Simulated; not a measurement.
# Tl2HgGeSe4: lattice vibrations and screening, part 3 of 4

Aim: for Tl2HgGeSe4, find the equilibrium cell, relax to small forces and stress, get the zone-centre modes and read the electric field gradients at the nuclei.

DFT PBEsol, scalar-relativistic, plane waves, PAW. Earlier steps stand in the parts before.

### Step 4. A stricter relaxation

The response runs start from a cell at rest, found with their own mesh and filling of the bands.

input.yaml

```yaml
crystal:
  lattice:
    - [-3.9577004679, 3.9577004679, 3.3722270575]
    - [3.9577004679, -3.9577004679, 3.3722270575]
    - [3.9577004679, 3.9577004679, -3.3722270575]
  atoms:
    - { symbol: Tl, position: [0.5, 0.0, 0.5] }
    - { symbol: Tl, position: [0.0, 0.5, 0.5] }
    - { symbol: Ge, position: [0.0, 0.0, 0.0] }
    - { symbol: Hg, position: [0.5, 0.5, 0.0] }
    - { symbol: Se, position: [0.3858720055, 0.3858720055, 0.3385638909] }
    - { symbol: Se, position: [0.6141279945, 0.9526918854, 0.0] }
    - { symbol: Se, position: [0.0473081146, 0.0473081146, 0.6614361091] }
    - { symbol: Se, position: [0.9526918854, 0.6141279945, 0.0] }
basis:
  ecutwfc: 420
kpoints:
  mp_grid: { grid: [8, 8, 8] }
hamiltonian:
  xc: pbesol
scf:
  occupations: { method: fixed }
output:
  forces: true
  stress: true
  eigenvalues: true
relax:
  adjacent_minimum: "off"
  f_tol: 0.001
  max_steps: 60
  cell: { stress_tol: 0.01 }
```

On the command line:

```
$ dft run input.yaml --threads 4 --pin off --max-ram 10240MiB --backend cpu --events-out ev --progress --plain --runs-dir out
```

Log:

```text
Warning: RAYON_NUM_THREADS=4 ignored (pool sized by the plan → 4); use --threads N
Engine: dft, x86_64-unknown-linux-gnu
Pseudopotentials: kind: paw
Pseudopotential: Tl, paw, valence charge 13, recommended cutoff 420 eV (normal), Tl.paw
Pseudopotential: Ge, paw, valence charge 14, recommended cutoff 420 eV (normal), Ge.paw
Pseudopotential: Hg, paw, valence charge 20, recommended cutoff 420 eV (normal), Hg.paw
Pseudopotential: Se, paw, valence charge 16, recommended cutoff 420 eV (normal), Se.paw
Functional definition: PBEsol
  exchange = pbesol_x
  correlation = pbesol_c
Crystal: 8 atoms, lattice volume = 211.282 Å³
Basis set: ecut = 420 eV, 4103 PW (Γ), exchange–correlation on 90×90×90 points (8 copies of the dense FFT grid, shifted against one another)
Bands: 75, of which v1, the nominal top of the filled ones, is band 62 counted from 1 (61 counted from 0)
Symmetry: 8 space group operations
Space group: I-42m (ITA 121), of the structure as read, at distance tolerance 6.0e-5 Å
k-points: 59 of 512 (time reversal used)
Non-local potential: Tl, projectors of the file, l = 0: 2, l = 1: 2, l = 2: 2, l = 3: 1
Non-local potential: Ge, projectors of the file, l = 0: 2, l = 1: 2, l = 2: 3, l = 3: 1
Non-local potential: Hg, projectors of the file, l = 0: 3, l = 1: 2, l = 2: 2, l = 3: 1
Non-local potential: Se, projectors of the file, l = 0: 2, l = 1: 2, l = 2: 3, l = 3: 1
PAW form: soft (Blöchl's): semilocal exchange-correlation on the pseudo side does not see the compensation charge
PAW frozen core: Tl, regenerated for the run's functional, and the local potential with it (the file was generated under x = pbe(κ = 0.804, μ = 0.2195149727645171), c = pbe(β = 0.06672455060314922))
PAW frozen core: Ge, regenerated for the run's functional, and the local potential with it (the file was generated under x = pbe(κ = 0.804, μ = 0.2195149727645171), c = pbe(β = 0.06672455060314922))
PAW frozen core: Hg, regenerated for the run's functional, and the local potential with it (the file was generated under x = pbe(κ = 0.804, μ = 0.2195149727645171), c = pbe(β = 0.06672455060314922))
PAW frozen core: Se, regenerated for the run's functional, and the local potential with it (the file was generated under x = pbe(κ = 0.804, μ = 0.2195149727645171), c = pbe(β = 0.06672455060314922))
PAW one-centre angular grid: Tl, 590 points (default); XC on 64 Gauss nodes
PAW one-centre angular grid: Ge, 590 points (default); XC on 64 Gauss nodes
PAW one-centre angular grid: Hg, 590 points (default); XC on 64 Gauss nodes
PAW one-centre angular grid: Se, 590 points (default); XC on 64 Gauss nodes
Initial density: superposition of atomic densities (neutral atoms: chi_scale 0, normalization atom), corrected by the library's trained network
Initial wavefunctions: pseudopotential atomic-orbital guess
Functional: x = pbesol(κ = 0.804, μ = 0.12345679012345678), c = pbesol(β = 0.046)
SCF iter   1: F=—  HF=-62212.131202 eV  |F-HF|=—  |Δ(HF+E_count)|=         —  Δρ=2.83e-3  dr2=2.18e-2  ethr=1.77e-3  ⟨swp⟩=4.9  Hψ=12970  notcnv=0  defer=642
preconditioner: auto → Resta (q_TF=auto, 2.496 Å⁻¹)  ε∞=4.4  [insulator: Δε(μ)=0.383 eV  Ē_g=11.204 eV  n_scr=54 (ndim 8)  ℏωp=20.8 eV  f_vac=0.007  ε∞_Penn≈4.4]
SCF iter   2: F=—  HF=-62212.126905 eV  |F-HF|=—  |Δ(HF+E_count)|=   4.30e-3  Δρ=1.31e-3  dr2=4.25e-3  ethr=1.76e-5  ⟨swp⟩=3.1  Hψ=8682  notcnv=0  defer=648
SCF iter   3: F=—  HF=-62212.126386 eV  |F-HF|=—  |Δ(HF+E_count)|=   5.19e-4  Δρ=4.51e-4  dr2=4.97e-4  ethr=3.43e-6  ⟨swp⟩=2.0  Hψ=5839  notcnv=0  defer=648
SCF iter   4: F=—  HF=-62212.126446 eV  |F-HF|=—  |Δ(HF+E_count)|=   6.09e-5  Δρ=1.34e-4  dr2=3.80e-5  ethr=4.01e-7  ⟨swp⟩=2.0  Hψ=5956  notcnv=0  defer=522
SCF iter   5: F=—  HF=-62212.126436 eV  |F-HF|=—  |Δ(HF+E_count)|=   1.08e-5  Δρ=3.80e-5  dr2=3.33e-6  ethr=3.06e-8  ⟨swp⟩=2.0  Hψ=6251  notcnv=0  defer=416
SCF iter   6: F=—  HF=-62212.126438 eV  |F-HF|=—  |Δ(HF+E_count)|=   1.99e-6  Δρ=1.39e-5  dr2=4.43e-7  ethr=2.69e-9  ⟨swp⟩=2.0  Hψ=7608  notcnv=0  defer=416
SCF iter   7: F=-62212.126438 eV  HF=-62212.126438 eV  |F-HF|=5.54e-8  |Δ(HF+E_count)|=   1.20e-7  Δρ=5.08e-6  dr2=7.32e-8  ethr=8.06e-11  ⟨swp⟩=10.4  Hψ=22196  notcnv=0
SCF 1 converged in 7 iterations: F = -62212.126438 eV  dr2 = 7.32e-8
relax step   1: F+E_penalty+E_count = -62212.12643760 eV  Δ(F+E_penalty+E_count) = +0.000e0 eV  max|allowed force component| = 9.848e-4 eV/Å  Δτ_max = 0.0000 Å  P = -0.003 GPa  Ω = 211.282 Å³  (7 SCF iters, dr2 threshold 1.00e-7 eV, accepted)
Initial density: handed on by an earlier stage of this run
Initial wavefunctions: pseudopotential atomic-orbital guess (no wavefunctions were taken with the density)
iter 1 solved again at ethr=7.39e-8 eV; its pass at ethr=3.10e-3 eV (dr2=9.16e-5 eV) is discarded
SCF iter   1: F=—  HF=-62212.126478 eV  |F-HF|=—  |Δ(HF+E_count)|=         —  Δρ=5.11e-6  dr2=7.35e-8  ethr=7.39e-8  ⟨swp⟩=3.0  Hψ=23608  notcnv=0  defer=648
preconditioner: auto → Resta (q_TF=auto, 2.496 Å⁻¹)  ε∞=4.4  [insulator: Δε(μ)=0.401 eV  Ē_g=11.232 eV  n_scr=54 (ndim 8)  ℏωp=20.8 eV  f_vac=0.003  ε∞_Penn≈4.4]
SCF iter   2: F=—  HF=-62212.126438 eV  |F-HF|=—  |Δ(HF+E_count)|=   4.02e-5  Δρ=2.76e-6  dr2=2.24e-8  ethr=5.92e-11  ⟨swp⟩=2.1  Hψ=7663  notcnv=0  defer=503
SCF iter   3: F=—  HF=-62212.126438 eV  |F-HF|=—  |Δ(HF+E_count)|=   8.53e-9  Δρ=1.70e-6  dr2=9.87e-9  ethr=1.81e-11  ⟨swp⟩=1.1  Hψ=4007  notcnv=0  defer=503
SCF iter   4: F=—  HF=-62212.126438 eV  |F-HF|=—  |Δ(HF+E_count)|=   6.02e-9  Δρ=2.37e-7  dr2=1.21e-10  ethr=7.96e-12  ⟨swp⟩=2.0  Hψ=5950  notcnv=0  defer=503
SCF iter   5: F=—  HF=-62212.126438 eV  |F-HF|=—  |Δ(HF+E_count)|=  2.18e-11  Δρ=9.51e-8  dr2=1.62e-11  ethr=1.00e-12  ⟨swp⟩=1.0  Hψ=4003  notcnv=0  defer=503
SCF iter   6: F=-62212.126438 eV  HF=-62212.126438 eV  |F-HF|=0.00e0  |Δ(HF+E_count)|=  2.91e-11  Δρ=2.06e-8  dr2=6.49e-13  ethr=1.00e-12  ⟨swp⟩=11.4  Hψ=25054  notcnv=0
SCF 2 converged in 6 iterations: F = -62212.126438 eV  dr2 = 6.49e-13
relax step   2: F+E_penalty+E_count = -62212.12643766 eV  Δ(F+E_penalty+E_count) = -5.454e-8 eV  max|allowed force component| = 9.586e-4 eV/Å  Δτ_max = 0.0000 Å  P = -0.003 GPa  Ω = 211.282 Å³  stress off target by 4.91e-3 GPa  SCF on the basis re-selected at this cell (its energy is not comparable with the rows above)  (6 SCF iters)
basis re-selected at this cell: Δ(F+E_penalty+E_count) = -5.454e-8 eV, ΔP = +0.000 GPa vs the last step (what re-selecting the basis moved, of the pressure what is left beyond the Pulay correction that the steps carried, after the strain that the cell walked since its last selection, with what the two solves' SCF thresholds leave and, on support functions, any second-order correction that the steps lacked; it is no measure of the basis error at this ecutwfc). This SCF's stress stands 4.91e-3 GPa from its target on what of the cell is left free (relax.cell.stress_tol is 1.00e-2 GPa) and its largest allowed force component is 9.59e-4 eV/Å (relax.f_tol is 1.00e-3 eV/Å): within both
SCF converged after 6 iterations
Free energy (F): -62212.126438 eV
Harris-Foulkes:  -62212.126438 eV  (|F-HF|=0.00e0)
Internal energy: -62212.126438 eV  (E = F + TS)
E sigma→0 (E₀):  -62212.126438 eV
Fermi energy:    8.661053 eV
--- Per-component energies (eV) ---
  E_band       = -2165.921402
  E_kinetic    = 1851.788180
  E_local      = -17704.177029  (includes V_loc(G=0)·N_el)
  E_nonlocal   = -1232.495295
  E_hartree    = 8174.892424
  E_xc         = -1164.460988
  E_vxc        = -1002.207506  (∫ρ·V_xc dr)
  E_paw        = -39283.607107  (= ΣΔE_a)
  E_vpaw       = -428.613445  (= ΣTr[D̂ρ^β])
  E_aug_tail   = -0.001136  (compensation charges beyond the density's cutoff)
  E_ewald      = -12859.422405
  E_core_change = 5.356919  (= ΣΔE_core)
  E_smearing   = -0.000000  (= −TS)
  E_closure    = -0.000000  (closes the sum)
  Σ components = -62212.126438   (vs F -62212.126438, Δ=0.00e0)
--- Forces (eV/Å), atoms counted from 1 ---
  atom   1  Tl     0.00000000    -0.00000000    -0.00000000
  atom   2  Tl    -0.00000000    -0.00000000    -0.00000000
  atom   3  Ge     0.00000000    -0.00000000     0.00000000
  atom   4  Hg     0.00000000    -0.00000000     0.00000000
  atom   5  Se    -0.00095860    -0.00095860     0.00004790
  atom   6  Se    -0.00095860     0.00095860    -0.00004790
  atom   7  Se     0.00095860     0.00095860     0.00004790
  atom   8  Se     0.00095860    -0.00095860    -0.00004790
  max |Σ_I F_I| component: 1.80e-17 eV/Å
--- Stress (GPa, compression-positive) ---
       -0.004909       0.000000       0.000000
        0.000000      -0.004909      -0.000000
        0.000000      -0.000000       0.000679
  P = ⅓ Tr σ = -0.0030 GPa (-0.030 kbar)
--- Band table (eV; the first three rows and the last of 59) ---
  k-point 0: bands = ["-106.0030", "-54.4404", "-54.4033", "-54.4033", "-38.8844", "-38.8844", "-38.8844", "-38.8841", "-38.8685", "-38.8684", "-38.8681", "-38.8681", "-38.8127", "-38.8125", "-38.8125", "-38.8124", "-38.7431", "-38.7431", "-38.7431", "-38.7430", "-38.7373", "-38.7372", "-38.7370", "-38.7370", "-16.5654", "-16.5654", "-16.5578", "-16.5378", "-16.5283", "-5.4703", "-4.0988", "-3.9102", "-3.9102", "-2.5143", "-2.1862", "-2.1862", "-2.1456", "-2.1117", "-2.0982", "-2.0522", "-2.0327", "-2.0327", "-1.9237", "0.3549", "1.8768", "1.8768", "2.0560", "2.0976", "2.0996", "3.1278", "3.9659", "4.3615", "4.3615", "4.4650", "4.5159", "5.3895", "5.3895", "5.5633", "7.2720", "7.2720", "7.4020", "7.6414", "10.3860", "11.0179", "11.6042", "12.0990", "12.0990", "13.3510", "13.3510", "13.5489", "14.2405", "14.2405", "14.3220", "14.3220", "15.4162"]
  k-point 1: bands = ["-106.0030", "-54.4404", "-54.4033", "-54.4033", "-38.8845", "-38.8844", "-38.8843", "-38.8841", "-38.8685", "-38.8684", "-38.8681", "-38.8681", "-38.8127", "-38.8125", "-38.8125", "-38.8124", "-38.7431", "-38.7431", "-38.7431", "-38.7431", "-38.7373", "-38.7372", "-38.7371", "-38.7371", "-16.5654", "-16.5654", "-16.5578", "-16.5378", "-16.5283", "-5.4414", "-4.1048", "-3.9426", "-3.9058", "-2.5141", "-2.2129", "-2.1903", "-2.1305", "-2.1103", "-2.0977", "-2.0588", "-2.0327", "-2.0317", "-1.9240", "0.3763", "1.8577", "1.8741", "2.0517", "2.0912", "2.0970", "2.9904", "4.0065", "4.1303", "4.2660", "4.5166", "4.6445", "5.5384", "5.6982", "5.7562", "6.9937", "7.3671", "7.4568", "7.7989", "10.2258", "10.8279", "11.3508", "12.1107", "12.2656", "13.1107", "13.1415", "13.4031", "14.1380", "14.2182", "14.2818", "14.6441", "15.5983"]
  k-point 2: bands = ["-106.0030", "-54.4404", "-54.4033", "-54.4033", "-38.8845", "-38.8844", "-38.8843", "-38.8841", "-38.8685", "-38.8684", "-38.8681", "-38.8681", "-38.8127", "-38.8126", "-38.8125", "-38.8124", "-38.7431", "-38.7431", "-38.7431", "-38.7431", "-38.7373", "-38.7372", "-38.7371", "-38.7371", "-16.5654", "-16.5654", "-16.5578", "-16.5378", "-16.5283", "-5.3647", "-4.1276", "-4.0207", "-3.8951", "-2.5137", "-2.2537", "-2.1974", "-2.1198", "-2.1081", "-2.0942", "-2.0734", "-2.0329", "-2.0312", "-1.9248", "0.4443", "1.7829", "1.8689", "2.0375", "2.0738", "2.0890", "2.7447", "3.8717", "3.9484", "4.1531", "4.7508", "4.8295", "5.9208", "6.0957", "6.3726", "6.6505", "7.2712", "7.7449", "7.9130", "10.0233", "10.3971", "10.7824", "12.0818", "12.4102", "12.4923", "12.7133", "13.4631", "13.9949", "14.2080", "14.2654", "14.8159", "15.6521"]
  k-point 58: bands = ["-106.0030", "-54.4404", "-54.4033", "-54.4033", "-38.8846", "-38.8843", "-38.8842", "-38.8842", "-38.8684", "-38.8684", "-38.8681", "-38.8681", "-38.8126", "-38.8126", "-38.8126", "-38.8124", "-38.7431", "-38.7431", "-38.7431", "-38.7430", "-38.7372", "-38.7371", "-38.7371", "-38.7371", "-16.5654", "-16.5654", "-16.5577", "-16.5378", "-16.5284", "-5.0436", "-4.1436", "-4.1436", "-4.0699", "-2.5122", "-2.2878", "-2.2878", "-2.1411", "-2.1137", "-2.1017", "-2.0934", "-2.0335", "-2.0335", "-1.9327", "0.6412", "1.3791", "1.7710", "1.7710", "1.9788", "2.0330", "2.4145", "2.7036", "4.8954", "5.3506", "5.3506", "5.4613", "6.3547", "6.3547", "6.4289", "7.6336", "7.6336", "7.6951", "8.6611", "9.1260", "10.0809", "11.0636", "11.0636", "11.7943", "11.9592", "11.9592", "12.5234", "12.7556", "12.7556", "13.9966", "15.2144", "15.2925"]
--- Relaxed structure (1 steps of the walk, 1 accepted, 1 SCFs on fresh bases) ---
  F+E_penalty+E_count = -62212.12643766 eV   max|allowed force component| = 9.586e-4 eV/Å   (the final SCF, on the basis selected at the relaxed cell)
  cell:  # Å, volume = 211.2821 Å³
    - [-3.9577004679, 3.9577004679, 3.3722270575]
    - [3.9577004679, -3.9577004679, 3.3722270575]
    - [3.9577004679, 3.9577004679, -3.3722270575]
  atoms:
    - { symbol: Tl, position: [0.49999999999999994, 0.0, 0.49999999999999994] }
    - { symbol: Tl, position: [0.0, 0.49999999999999994, 0.49999999999999994] }
    - { symbol: Ge, position: [0.0, 0.0, 0.0] }
    - { symbol: Hg, position: [0.49999999999999994, 0.49999999999999994, 0.0] }
    - { symbol: Se, position: [0.38587200549999995, 0.38587200549999995, 0.33856389089999994] }
    - { symbol: Se, position: [0.6141279945, 0.9526918853999999, 0.0] }
    - { symbol: Se, position: [0.04730811460000006, 0.04730811460000006, 0.6614361091] }
    - { symbol: Se, position: [0.9526918853999999, 0.6141279945, 0.0] }
```

It took 86 s on 4 threads of Intel Xeon Platinum 8259CL at 2.50GHz (Skylake/Cascade Lake), shared host; peak memory 1.2 GiB.

Relaxation path:

```csv
step,E - E(step 1) (eV/cell),largest force component (eV/Å),pressure (GPa),volume (Å³)
1,0.0000,0.0010,0.00,211.28
2,0.0000,0.0010,0.00,211.28
```

Step 1 is the start. Step 2 repeats the geometry before it on a plane-wave basis chosen anew for that cell, so its energy need not be comparable with the rows above.

Lengths and angles in the start's conventional setting:

|  | before | after | change |
| --- | --- | --- | --- |
| a (Å) | 7.915 | 7.915 | 0.0 % |
| b (Å) | 7.915 | 7.915 | 0.0 % |
| c (Å) | 6.744 | 6.744 | 0.0 % |
| volume (Å³/atom) | 26.41 | 26.41 | 0.0 % |
| shortest distance (Å) | 2.393 | 2.393 | 0.0 % |
| space group (0.01 Å) | I-42m | I-42m | same |

The run keeps the 8 symmetry operations of the start, so it could not have lowered the symmetry.

### Step 5. Linear response at Γ

input.yaml, as its differences from that of step 4:

```diff
@@ -23,9 +23,7 @@
 output:
-  forces: true
-  stress: true
   eigenvalues: true
-relax:
-  adjacent_minimum: "off"
-  f_tol: 0.001
-  max_steps: 60
-  cell: { stress_tol: 0.01 }
+phonons:
+  method: dfpt
+  dielectric: true
+  rigid_motions: translations
+  eigenvectors: true
```

On the command line:

```
$ dft run input.yaml --threads 4 --pin off --max-ram 10240MiB --backend cpu --events-out ev --progress --plain --runs-dir out
```

Log:

```text
Warning: RAYON_NUM_THREADS=4 ignored (pool sized by the plan → 4); use --threads N
[... 9 set-up lines as earlier in the session ...]
Crystal: 8 atoms, lattice volume = 211.282 Å³
Basis set: ecut = 420 eV, 4103 PW (Γ), exchange–correlation on 90×90×90 points (8 copies of the dense FFT grid, shifted against one another)
Bands: 75, of which v1, the nominal top of the filled ones, is band 62 counted from 1 (61 counted from 0)
[... 1 set-up line as earlier in the session ...]
k-points: 260 of 512 (irreducible under 1 space group operation, time reversal used)
[... 16 set-up lines as earlier in the session ...]
SCF iter   1: F=—  HF=-62212.131224 eV  |F-HF|=—  |Δ(HF+E_count)|=         —  Δρ=2.83e-3  dr2=2.18e-2  ethr=1.77e-3  ⟨swp⟩=5.0  Hψ=57084  notcnv=0  defer=2845
preconditioner: auto → Resta (q_TF=auto, 2.496 Å⁻¹)  ε∞=4.4  [insulator: Δε(μ)=0.383 eV  Ē_g=11.205 eV  n_scr=54 (ndim 8)  ℏωp=20.8 eV  f_vac=0.007  ε∞_Penn≈4.4]
SCF iter   2: F=—  HF=-62212.126904 eV  |F-HF|=—  |Δ(HF+E_count)|=   4.32e-3  Δρ=1.31e-3  dr2=4.25e-3  ethr=1.76e-5  ⟨swp⟩=3.1  Hψ=38388  notcnv=0  defer=2859
SCF iter   3: F=—  HF=-62212.126386 eV  |F-HF|=—  |Δ(HF+E_count)|=   5.18e-4  Δρ=4.51e-4  dr2=4.97e-4  ethr=3.43e-6  ⟨swp⟩=2.0  Hψ=25712  notcnv=0  defer=2859
SCF iter   4: F=—  HF=-62212.126448 eV  |F-HF|=—  |Δ(HF+E_count)|=   6.21e-5  Δρ=1.34e-4  dr2=3.79e-5  ethr=4.01e-7  ⟨swp⟩=2.0  Hψ=26231  notcnv=0  defer=2285
SCF iter   5: F=—  HF=-62212.126471 eV  |F-HF|=—  |Δ(HF+E_count)|=   2.25e-5  Δρ=3.80e-5  dr2=3.33e-6  ethr=3.06e-8  ⟨swp⟩=2.0  Hψ=27531  notcnv=0  defer=1849
SCF iter   6: F=—  HF=-62212.126438 eV  |F-HF|=—  |Δ(HF+E_count)|=   3.30e-5  Δρ=1.39e-5  dr2=4.39e-7  ethr=2.68e-9  ⟨swp⟩=2.0  Hψ=33511  notcnv=0  defer=1849
SCF iter   7: F=—  HF=-62212.126438 eV  |F-HF|=—  |Δ(HF+E_count)|=   1.21e-7  Δρ=5.06e-6  dr2=7.24e-8  ethr=3.54e-10  ⟨swp⟩=2.0  Hψ=27531  notcnv=0  defer=1849
SCF iter   8: F=—  HF=-62212.126438 eV  |F-HF|=—  |Δ(HF+E_count)|=   5.46e-9  Δρ=1.85e-6  dr2=7.64e-9  ethr=5.84e-11  ⟨swp⟩=2.0  Hψ=27601  notcnv=0  defer=1849
SCF iter   9: F=—  HF=-62212.126438 eV  |F-HF|=—  |Δ(HF+E_count)|=   3.66e-9  Δρ=4.73e-7  dr2=5.02e-10  ethr=6.16e-12  ⟨swp⟩=2.0  Hψ=27531  notcnv=0  defer=1849
SCF iter  10: F=-62212.126438 eV  HF=-62212.126438 eV  |F-HF|=2.18e-11  |Δ(HF+E_count)|=  2.33e-10  Δρ=1.22e-7  dr2=3.17e-11  ethr=1.00e-12  ⟨swp⟩=12.4  Hψ=118236  notcnv=0
SCF 1 converged in 10 iterations: F = -62212.126438 eV  dr2 = 3.17e-11
NSCF: frozen V_eff on 1 k-points
DFPT response loops at Γ: preconditioner auto → Resta (q_TF=auto, 2.496 Å⁻¹)  ε∞=12.2 (no band partly filled); β = 1.00, the filter's whole step (`scf.mixing.beta` (0.50) is not read by the response loops at its default; to damp them type it under 1.00, their step now; it binds the ground state too); Broyden in place of MSR1
the response loops of the zone centre start from zero, take more passes and end by a threshold: the memory limit or budget leaves too little room for the subspace of the ground state's own states beside the solves, or none could be made (phonons.method)
```

Wall time 1.6 h (4 threads of Intel Xeon Platinum 8259CL at 2.50GHz (Skylake/Cascade Lake), shared host).

It was stopped at the time limit.

[end of part 3 of 4]
